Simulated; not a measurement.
# Na3ZrB: a trial structure relaxed, part 4 of 4

Aim: relax Na3ZrB from this start, cubic perovskite type (Pm-3m, No. 221), and see where it ends.

DFT PBE, scalar-relativistic, plane waves, PAW. The steps go on from the part before.

**8. A first look at the start (the lower structure)**

File input.yaml:

```yaml
crystal:
  lattice:
    - [3.5742603478, 0.0, 0.0]
    - [0.0, 5.4703514856, 3.5604475244]
    - [0.0, -5.4703514856, 3.5604475244]
  atoms:
    - { symbol: Na, position: [0.0, 0.5452033688, 0.5452033688] }
    - { symbol: Na, position: [0.5, 0.0721159643, 0.5572674148] }
    - { symbol: Na, position: [0.5, 0.5572674148, 0.0721159643] }
    - { symbol: Zr, position: [0.0, 0.0730174058, 0.0730174058] }
    - { symbol: B, position: [0.5, 0.2525817392, 0.2525817392] }
basis:
  ecutwfc: 420
kpoints:
  mp_grid: { grid: [6, 4, 4] }
hamiltonian:
  xc: pbe
scf:
  occupations: { method: gaussian, width: 0.1 }
  lower_state_search: "off"
output:
  forces: true
  stress: true
  eigenvalues: true
```

Run with:

```bash
dft run input.yaml --threads 1 --pin off --max-ram 2560MiB --backend cpu --events-out ev --progress --plain --runs-dir out
```

The log of the run (excerpt; [...] marks lines left out):

```text
Warning: RAYON_NUM_THREADS=1 ignored (pool sized by the plan → 1); use --threads N
[...]
Pseudopotentials: kind: paw
Pseudopotential: Na, paw, valence charge 9, recommended cutoff 420 eV (normal), Na.paw
Pseudopotential: Zr, paw, valence charge 12, recommended cutoff 420 eV (normal), Zr.paw
Pseudopotential: B, paw, valence charge 3, recommended cutoff 420 eV (normal), B.paw
Functional definition: PBE
[...]
Crystal: 5 atoms, lattice volume = 139.231 Å³
[...]
  atom   2  Na     0.00000000    -0.00177248     0.00006685
  atom   3  Na     0.00000000     0.00177248     0.00006685
  atom   4  Zr     0.00000000     0.00000000    -0.02470977
  atom   5  B      0.00000000     0.00000000     0.02137184
[...]
--- Stress (GPa, compression-positive) ---
       -0.047346       0.000000       0.000000
        0.000000       0.057682       0.000000
        0.000000       0.000000       0.000586
  P = ⅓ Tr σ = 0.0036 GPa (0.036 kbar)
--- Band table (eV; the first three rows and the last of 28) ---
[... band rows left out ...]
[...]
```

Run time: 3.6 s. Hardware: 1 thread of Intel Xeon 6975P-C (Granite Rapids), shared host; peak memory 0.42 GiB.

Read-out: pressure 0.0 GPa, largest force 0.02 eV/Å, gap on this mesh none (metal). By this gap the next run takes a mesh of 10×6×6.

**9. Relaxing cell and atoms (the lower structure)**

Edit input.yaml of step 8 so:

```diff
@@ -14,3 +14,3 @@
 kpoints:
-  mp_grid: { grid: [6, 4, 4] }
+  mp_grid: { grid: [10, 6, 6] }
 hamiltonian:
@@ -19,3 +19,2 @@
   occupations: { method: gaussian, width: 0.1 }
-  lower_state_search: "off"
 output:
@@ -24 +23,6 @@
   eigenvalues: true
+relax:
+  adjacent_minimum: "off"
+  f_tol: 0.01
+  max_steps: 80
+  cell: { stress_tol: 0.05 }
```

Run with:

```bash
dft run input.yaml --threads 1 --pin off --max-ram 2560MiB --backend cpu --events-out ev --progress --plain --runs-dir out
```

The log of the run:

```text
Warning: RAYON_NUM_THREADS=1 ignored (pool sized by the plan → 1); use --threads N
[... 10 set-up lines as earlier in the session ...]
Crystal: 5 atoms, lattice volume = 139.231 Å³
Basis set: ecut = 420 eV, 2691 PW (Γ), exchange–correlation on 48×90×90 points (8 copies of the dense FFT grid, shifted against one another)
Bands: 26, of which v1, the nominal top of the filled ones, is band 21 counted from 1 (20 counted from 0)
Symmetry: 4 space group operations
Space group: Amm2 (ITA 38), of the structure as read, at distance tolerance 5.2e-5 Å
k-points: 78 of 360 (time reversal used)
[... 10 set-up lines as earlier in the session ...]
SCF iter   1: F=—  HF=-8796.479444 eV  |F-HF|=—  |Δ(HF+E_count)|=         —  Δρ=3.89e-3  dr2=7.32e-2  ethr=1.77e-3  ⟨swp⟩=5.6  Hψ=8361  notcnv=0
preconditioner: auto → Kerker (q_TF=auto, 2.234 Å⁻¹)  [metal: Δε(μ)=0.011 eV  Ē_g=3.586 eV  σ=0.100 eV  W_gap=0.06  n_scr=30 (ndim 8)  ℏωp=10.0 eV  f_vac=0.000  D(μ)=3.81/eV (n_scr^D=30)]
SCF iter   2: F=—  HF=-8796.472541 eV  |F-HF|=—  |Δ(HF+E_count)|=   6.90e-3  Δρ=2.43e-3  dr2=3.27e-2  ethr=1.74e-4  ⟨swp⟩=1.0  Hψ=2652  notcnv=0
SCF iter   3: F=—  HF=-8796.466614 eV  |F-HF|=—  |Δ(HF+E_count)|=   5.93e-3  Δρ=1.09e-3  dr2=7.84e-3  ethr=7.78e-5  ⟨swp⟩=2.0  Hψ=2275  notcnv=0
SCF iter   4: F=—  HF=-8796.464881 eV  |F-HF|=—  |Δ(HF+E_count)|=   1.73e-3  Δρ=4.60e-4  dr2=5.10e-4  ethr=1.87e-5  ⟨swp⟩=2.0  Hψ=2402  notcnv=0
SCF iter   5: F=—  HF=-8796.464805 eV  |F-HF|=—  |Δ(HF+E_count)|=   7.54e-5  Δρ=1.26e-4  dr2=4.02e-5  ethr=1.22e-6  ⟨swp⟩=2.0  Hψ=2340  notcnv=0
SCF iter   6: F=—  HF=-8796.464871 eV  |F-HF|=—  |Δ(HF+E_count)|=   6.55e-5  Δρ=5.37e-5  dr2=7.28e-6  ethr=9.56e-8  ⟨swp⟩=2.5  Hψ=3604  notcnv=0
SCF iter   7: F=—  HF=-8796.464870 eV  |F-HF|=—  |Δ(HF+E_count)|=   8.03e-7  Δρ=2.20e-5  dr2=6.94e-7  ethr=1.73e-8  ⟨swp⟩=2.0  Hψ=3647  notcnv=0
SCF iter   8: F=-8796.464870 eV  HF=-8796.464870 eV  |F-HF|=8.08e-9  |Δ(HF+E_count)|=   1.58e-7  Δρ=6.09e-6  dr2=6.51e-8  ethr=2.38e-10  ⟨swp⟩=4.4  Hψ=8394  notcnv=0
SCF 1 converged in 8 iterations: F = -8796.464870 eV  dr2 = 6.51e-8
relax step   1: F+E_penalty+E_count = -8796.46486973 eV  Δ(F+E_penalty+E_count) = +0.000e0 eV  max|allowed force component| = 5.765e-2 eV/Å  Δτ_max = 0.0000 Å  P = +0.011 GPa  Ω = 139.231 Å³  (8 SCF iters, dr2 threshold 1.00e-7 eV, accepted)
Crystal: 5 atoms, lattice volume = 138.381 Å³
Basis set: ecut = 420 eV, 2679 PW (Γ), exchange–correlation on 48×90×90 points (8 copies of the dense FFT grid, shifted against one another)
[... 2 set-up lines as earlier in the session ...]
iter 1 solved again at ethr=4.80e-6 eV; its pass at ethr=3.10e-3 eV (dr2=2.02e-3 eV) is discarded
SCF iter   1: F=—  HF=-8796.465548 eV  |F-HF|=—  |Δ(HF+E_count)|=         —  Δρ=8.78e-4  dr2=2.12e-3  ethr=4.80e-6  ⟨swp⟩=2.2  Hψ=9283  notcnv=0
preconditioner: auto → Kerker (q_TF=auto, 2.237 Å⁻¹)  [metal: Δε(μ)=0.002 eV  Ē_g=3.561 eV  σ=0.100 eV  W_gap=0.01  n_scr=30 (ndim 8)  ℏωp=10.0 eV  f_vac=0.000  D(μ)=3.81/eV (n_scr^D=30)]
SCF iter   2: F=—  HF=-8796.465258 eV  |F-HF|=—  |Δ(HF+E_count)|=   2.90e-4  Δρ=3.87e-4  dr2=3.16e-4  ethr=4.80e-6  ⟨swp⟩=2.0  Hψ=2313  notcnv=0
SCF iter   3: F=—  HF=-8796.465202 eV  |F-HF|=—  |Δ(HF+E_count)|=   5.60e-5  Δρ=1.16e-4  dr2=5.99e-5  ethr=7.53e-7  ⟨swp⟩=2.0  Hψ=2314  notcnv=0
SCF iter   4: F=—  HF=-8796.465245 eV  |F-HF|=—  |Δ(HF+E_count)|=   4.27e-5  Δρ=3.54e-5  dr2=5.88e-6  ethr=1.43e-7  ⟨swp⟩=2.0  Hψ=2328  notcnv=0
SCF iter   5: F=—  HF=-8796.465244 eV  |F-HF|=—  |Δ(HF+E_count)|=   1.22e-6  Δρ=1.47e-5  dr2=7.11e-7  ethr=1.40e-8  ⟨swp⟩=2.0  Hψ=2399  notcnv=0
SCF iter   6: F=-8796.465244 eV  HF=-8796.465244 eV  |F-HF|=4.95e-9  |Δ(HF+E_count)|=   7.02e-8  Δρ=4.49e-6  dr2=3.68e-8  ethr=4.95e-10  ⟨swp⟩=5.1  Hψ=8450  notcnv=0
SCF 2 converged in 6 iterations: F = -8796.465244 eV  dr2 = 3.68e-8
relax step   2: F+E_penalty+E_count = -8796.46524370 eV  Δ(F+E_penalty+E_count) = -3.740e-4 eV  max|allowed force component| = 3.477e-2 eV/Å  Δτ_max = 0.0155 Å  P = -0.003 GPa  Ω = 138.381 Å³  energy of the carried Pulay correction = +1.026e-4 eV  (6 SCF iters, dr2 threshold 2.08e-7 eV, accepted)
Crystal: 5 atoms, lattice volume = 138.757 Å³
Basis set: ecut = 420 eV, 2687 PW (Γ), exchange–correlation on 48×90×90 points (8 copies of the dense FFT grid, shifted against one another)
iter 1 solved again at ethr=8.53e-7 eV; its pass at ethr=3.10e-3 eV (dr2=3.58e-4 eV) is discarded
SCF iter   1: F=—  HF=-8796.465400 eV  |F-HF|=—  |Δ(HF+E_count)|=         —  Δρ=3.26e-4  dr2=3.60e-4  ethr=8.53e-7  ⟨swp⟩=2.1  Hψ=9217  notcnv=0
preconditioner: auto → Kerker (q_TF=auto, 2.236 Å⁻¹)  [metal: Δε(μ)=0.003 eV  Ē_g=3.568 eV  σ=0.100 eV  W_gap=0.02  n_scr=30 (ndim 8)  ℏωp=10.0 eV  f_vac=0.000  D(μ)=3.77/eV (n_scr^D=30)]
SCF iter   2: F=—  HF=-8796.465352 eV  |F-HF|=—  |Δ(HF+E_count)|=   4.77e-5  Δρ=1.41e-4  dr2=5.54e-5  ethr=8.53e-7  ⟨swp⟩=2.0  Hψ=2343  notcnv=0
SCF iter   3: F=—  HF=-8796.465398 eV  |F-HF|=—  |Δ(HF+E_count)|=   4.58e-5  Δρ=4.92e-5  dr2=1.23e-5  ethr=1.32e-7  ⟨swp⟩=1.7  Hψ=2110  notcnv=0
SCF iter   4: F=—  HF=-8796.465395 eV  |F-HF|=—  |Δ(HF+E_count)|=   2.61e-6  Δρ=1.42e-5  dr2=9.31e-7  ethr=2.94e-8  ⟨swp⟩=2.0  Hψ=2331  notcnv=0
SCF iter   5: F=—  HF=-8796.465395 eV  |F-HF|=—  |Δ(HF+E_count)|=   2.18e-7  Δρ=5.22e-6  dr2=8.97e-8  ethr=2.22e-9  ⟨swp⟩=2.0  Hψ=2346  notcnv=0
SCF iter   6: F=-8796.465395 eV  HF=-8796.465395 eV  |F-HF|=2.34e-9  |Δ(HF+E_count)|=   1.22e-8  Δρ=1.92e-6  dr2=8.40e-9  ethr=1.80e-10  ⟨swp⟩=4.7  Hψ=7734  notcnv=0
SCF 3 converged in 6 iterations: F = -8796.465395 eV  dr2 = 8.40e-9
relax step   3: F+E_penalty+E_count = -8796.46539497 eV  Δ(F+E_penalty+E_count) = -1.513e-4 eV  max|allowed force component| = 6.771e-3 eV/Å  Δτ_max = 0.0049 Å  P = -0.008 GPa  Ω = 138.757 Å³  energy of the carried Pulay correction = +5.719e-5 eV  (6 SCF iters, dr2 threshold 7.56e-8 eV, accepted)
Crystal: 5 atoms, lattice volume = 138.845 Å³
iter 1 solved again at ethr=9.04e-8 eV; its pass at ethr=3.10e-3 eV (dr2=3.80e-5 eV) is discarded
SCF iter   1: F=—  HF=-8796.465385 eV  |F-HF|=—  |Δ(HF+E_count)|=         —  Δρ=9.87e-5  dr2=3.30e-5  ethr=9.04e-8  ⟨swp⟩=2.0  Hψ=9459  notcnv=0
preconditioner: auto → Kerker (q_TF=auto, 2.235 Å⁻¹)  [metal: Δε(μ)=0.003 eV  Ē_g=3.568 eV  σ=0.100 eV  W_gap=0.02  n_scr=30 (ndim 8)  ℏωp=10.0 eV  f_vac=0.000  D(μ)=3.76/eV (n_scr^D=30)]
SCF iter   2: F=—  HF=-8796.465439 eV  |F-HF|=—  |Δ(HF+E_count)|=   5.40e-5  Δρ=4.45e-5  dr2=5.78e-6  ethr=7.86e-8  ⟨swp⟩=2.0  Hψ=2394  notcnv=0
SCF iter   3: F=—  HF=-8796.465437 eV  |F-HF|=—  |Δ(HF+E_count)|=   1.76e-6  Δρ=2.06e-5  dr2=1.78e-6  ethr=1.38e-8  ⟨swp⟩=1.3  Hψ=2050  notcnv=0
SCF iter   4: F=—  HF=-8796.465439 eV  |F-HF|=—  |Δ(HF+E_count)|=   1.88e-6  Δρ=5.22e-6  dr2=1.18e-7  ethr=4.25e-9  ⟨swp⟩=2.0  Hψ=2337  notcnv=0
SCF iter   5: F=—  HF=-8796.465439 eV  |F-HF|=—  |Δ(HF+E_count)|=   2.96e-8  Δρ=1.73e-6  dr2=8.97e-9  ethr=2.80e-10  ⟨swp⟩=2.0  Hψ=2331  notcnv=0
SCF iter   6: F=—  HF=-8796.465439 eV  |F-HF|=—  |Δ(HF+E_count)|=  9.91e-10  Δρ=8.98e-7  dr2=1.50e-9  ethr=2.14e-11  ⟨swp⟩=2.0  Hψ=3673  notcnv=0
SCF iter   7: F=—  HF=-8796.465439 eV  |F-HF|=—  |Δ(HF+E_count)|=  2.58e-10  Δρ=3.63e-7  dr2=2.60e-10  ethr=3.57e-12  ⟨swp⟩=2.0  Hψ=3602  notcnv=0
SCF iter   8: F=-8796.465439 eV  HF=-8796.465439 eV  |F-HF|=7.28e-12  |Δ(HF+E_count)|=  6.91e-11  Δρ=1.07e-7  dr2=2.20e-11  ethr=1.00e-12  ⟨swp⟩=4.2  Hψ=7330  notcnv=0
SCF 4 converged in 8 iterations: F = -8796.465439 eV  dr2 = 2.20e-11
relax step   4: F+E_penalty+E_count = -8796.46543874 eV  Δ(F+E_penalty+E_count) = -4.377e-5 eV  max|allowed force component| = 3.186e-3 eV/Å  Δτ_max = 0.0033 Å  P = -0.007 GPa  Ω = 138.845 Å³  energy of the carried Pulay correction = +4.651e-5 eV  (8 SCF iters, accepted)
Initial wavefunctions: pseudopotential atomic-orbital guess (no wavefunctions were taken with the density)
iter 1 solved again at ethr=2.14e-8 eV; its pass at ethr=3.10e-3 eV (dr2=9.00e-6 eV) is discarded
SCF iter   1: F=—  HF=-8796.465267 eV  |F-HF|=—  |Δ(HF+E_count)|=         —  Δρ=5.77e-5  dr2=1.01e-7  ethr=2.14e-8  ⟨swp⟩=3.8  Hψ=14364  notcnv=0
preconditioner: auto → Kerker (q_TF=auto, 2.235 Å⁻¹)  [metal: Δε(μ)=0.003 eV  Ē_g=3.567 eV  σ=0.100 eV  W_gap=0.02  n_scr=30 (ndim 8)  ℏωp=10.0 eV  f_vac=0.000  D(μ)=3.76/eV (n_scr^D=30)]
SCF iter   2: F=—  HF=-8796.465377 eV  |F-HF|=—  |Δ(HF+E_count)|=   1.10e-4  Δρ=2.92e-5  dr2=2.50e-8  ethr=2.40e-10  ⟨swp⟩=2.0  Hψ=3689  notcnv=0
SCF iter   3: F=—  HF=-8796.465394 eV  |F-HF|=—  |Δ(HF+E_count)|=   1.77e-5  Δρ=8.56e-7  dr2=2.39e-10  ethr=5.96e-11  ⟨swp⟩=2.0  Hψ=3546  notcnv=0
SCF iter   4: F=—  HF=-8796.465394 eV  |F-HF|=—  |Δ(HF+E_count)|=   1.14e-8  Δρ=1.93e-7  dr2=8.32e-11  ethr=1.00e-12  ⟨swp⟩=6.6  Hψ=8645  notcnv=0
SCF iter   5: F=-8796.465394 eV  HF=-8796.465394 eV  |F-HF|=3.64e-12  |Δ(HF+E_count)|=  1.33e-10  Δρ=7.62e-8  dr2=2.62e-11  ethr=1.00e-12  ⟨swp⟩=4.0  Hψ=6025  notcnv=0
SCF 5 converged in 5 iterations: F = -8796.465394 eV  dr2 = 2.62e-11
relax step   5: F+E_penalty+E_count = -8796.46539448 eV  Δ(F+E_penalty+E_count) = +4.426e-5 eV  max|allowed force component| = 3.184e-3 eV/Å  Δτ_max = 0.0000 Å  P = -0.007 GPa  Ω = 138.845 Å³  stress off target by 3.23e-2 GPa  SCF on the basis re-selected at this cell (its energy is not comparable with the rows above)  (5 SCF iters)
basis re-selected at this cell: Δ(F+E_penalty+E_count) = +4.426e-5 eV, ΔP = -0.000 GPa vs the last step (what re-selecting the basis moved, of the pressure what is left beyond the Pulay correction that the steps carried, after the strain that the cell walked since its last selection, with what the two solves' SCF thresholds leave and, on support functions, any second-order correction that the steps lacked; it is no measure of the basis error at this ecutwfc). This SCF's stress stands 3.23e-2 GPa from its target on what of the cell is left free (relax.cell.stress_tol is 5.00e-2 GPa) and its largest allowed force component is 3.18e-3 eV/Å (relax.f_tol is 1.00e-2 eV/Å): within both
SCF converged after 5 iterations
Free energy (F): -8796.465394 eV
Harris-Foulkes:  -8796.465394 eV  (|F-HF|=3.64e-12)
Internal energy: -8796.446595 eV  (E = F + TS)
E sigma→0 (E₀):  -8796.455995 eV
Entropy (-TS):   -0.018799 eV (-3.760 meV/atom)
Fermi energy:    3.953393 eV
--- Per-component energies (eV) ---
  E_band       = -864.662342
  E_kinetic    = 736.345437
  E_local      = -5199.688447  (includes V_loc(G=0)·N_el)
  E_nonlocal   = 440.485614
  E_hartree    = 1867.252414
  E_xc         = -306.367593
  E_vxc        = -373.528493  (∫ρ·V_xc dr)
  E_paw        = -3822.277292  (= ΣΔE_a)
  E_vpaw       = -202.781257  (= ΣTr[D̂ρ^β])
  E_aug_tail   = -0.000061  (compensation charges beyond the density's cutoff)
  E_ewald      = -2512.196668
  E_smearing   = -0.018799  (= −TS)
  E_closure    = -0.000000  (closes the sum)
  Σ components = -8796.465394   (vs F -8796.465394, Δ=0.00e0)
--- Forces (eV/Å), atoms counted from 1 ---
  atom   1  Na     0.00000000     0.00000000    -0.00216713
  atom   2  Na    -0.00000000    -0.00318379     0.00038424
  atom   3  Na     0.00000000     0.00318379     0.00038424
  atom   4  Zr     0.00000000     0.00000000     0.00135130
  atom   5  B      0.00000000     0.00000000     0.00004787
  max |Σ_I F_I| component: 5.29e-7 eV/Å
--- Stress (GPa, compression-positive) ---
       -0.032109       0.000000       0.000000
        0.000000       0.032260       0.000000
        0.000000       0.000000      -0.021768
  P = ⅓ Tr σ = -0.0072 GPa (-0.072 kbar)
--- Band table (eV; the first three rows and the last of 78) ---
  k-point 0: bands = ["-48.4277", "-48.4264", "-48.3373", "-44.8611", "-23.1191", "-22.9269", "-22.6704", "-20.3956", "-20.3659", "-20.3582", "-20.3553", "-20.3140", "-20.3023", "-20.2879", "-20.2525", "-20.2196", "-2.1470", "1.5814", "2.1609", "2.5812", "3.5278", "4.1667", "4.3479", "4.9778", "6.0791", "6.2395"]
  k-point 1: bands = ["-48.4276", "-48.4264", "-48.3373", "-44.8611", "-23.1190", "-22.9268", "-22.6704", "-20.3934", "-20.3677", "-20.3580", "-20.3555", "-20.3132", "-20.3030", "-20.2885", "-20.2525", "-20.2200", "-2.1154", "1.4512", "2.1970", "2.6116", "3.5274", "3.8737", "4.3161", "5.3234", "6.2382", "6.2883"]
  k-point 2: bands = ["-48.4273", "-48.4267", "-48.3373", "-44.8611", "-23.1189", "-22.9265", "-22.6704", "-20.3876", "-20.3726", "-20.3575", "-20.3560", "-20.3112", "-20.3045", "-20.2899", "-20.2526", "-20.2207", "-2.0488", "1.2394", "2.1741", "2.7621", "3.4228", "3.5268", "4.3629", "5.8555", "6.2357", "6.5610"]
  k-point 77: bands = ["-48.4264", "-48.4251", "-48.3361", "-44.8479", "-23.0990", "-22.9065", "-22.8915", "-20.3907", "-20.3905", "-20.3857", "-20.3625", "-20.3091", "-20.2986", "-20.2909", "-20.2801", "-20.2169", "-0.9699", "2.2877", "2.5296", "4.0754", "4.5478", "4.6604", "4.7417", "5.1183", "5.5447", "6.9086"]
--- Relaxed structure (4 steps of the walk, 4 accepted, 1 SCFs on fresh bases) ---
  F+E_penalty+E_count = -8796.46539448 eV   max|allowed force component| = 3.184e-3 eV/Å   (the final SCF, on the basis selected at the relaxed cell)
  cell:  # Å, volume = 138.8454 Å³
    - [3.565541104835714, 0.0, 0.0]
    - [0.0, 5.485687859442463, 3.549318233613881]
    - [0.0, -5.485687859442463, 3.549318233613881]
  atoms:
    - { symbol: Na, position: [0.0, 0.5469026381043737, 0.5469026381043737] }
    - { symbol: Na, position: [0.5, 0.07202668833016734, 0.5564109288554895] }
    - { symbol: Na, position: [0.5, 0.5564109288554895, 0.07202668833016734] }
    - { symbol: Zr, position: [0.0, 0.07170908485328689, 0.07170908485328689] }
    - { symbol: B, position: [0.5, 0.25313655275668256, 0.25313655275668256] }
```

Wall time 54 s (1 thread of Intel Xeon 6975P-C (Granite Rapids), shared host); peak memory 0.56 GiB.

Relaxation path:

| step | E - E(step 1) (eV/cell) | largest force component (eV/Å) | pressure (GPa) | volume (Å³) |
| --- | --- | --- | --- | --- |
| 1 | 0.0000 | 0.0577 | 0.01 | 139.23 |
| 2 | -0.0004 | 0.0348 | 0.00 | 138.38 |
| 3 | -0.0005 | 0.0068 | -0.01 | 138.76 |
| 4 | -0.0006 | 0.0032 | -0.01 | 138.85 |
| 5 | -0.0005 | 0.0032 | -0.01 | 138.85 |

Step 1 is the start. Step 5 repeats the geometry before it on a plane-wave basis chosen anew for that cell, so its energy need not be comparable with the rows above.

Lengths and angles in the start's conventional setting:

|  | before | after | change |
| --- | --- | --- | --- |
| a (Å) | 3.574 | 3.566 | -0.2 % |
| b (Å) | 10.941 | 10.971 | +0.3 % |
| c (Å) | 7.121 | 7.099 | -0.3 % |
| volume (Å³/atom) | 27.85 | 27.77 | -0.3 % |
| shortest distance (Å) | 2.197 | 2.199 | +0.1 % |
| space group (0.01 Å) | Amm2 | Amm2 | same |

The run keeps the 4 symmetry operations of the start, so it could not have lowered the symmetry.

**10. Results**

What follows sums up all 4 parts.

Formation energies count from the elements, computed with the same settings in runs not shown here.

| candidate | start | space group at the end | atoms | volume (Å³/atom) | energy above the lowest (meV/atom) | gap on the mesh (eV) | formation energy (eV/atom) |
| --- | --- | --- | --- | --- | --- | --- | --- |
| A' | from a rattle test | Amm2 | 5 | 27.77 | 0.0 | 0.00 | +0.508 |
| A | cubic perovskite type (Pm-3m, No. 221) | Pm-3m | 5 | 24.92 | 842.4 | 0.00 | +1.351 |

**Reading.** A' (Amm2) is lowest, 842 meV/atom under A. Other structures, not tried here, may lie lower. The lowest formation energy here, +0.51 eV/atom, is positive, so the elements lie lower than the structures tried; another structure of the compound can lie lower.
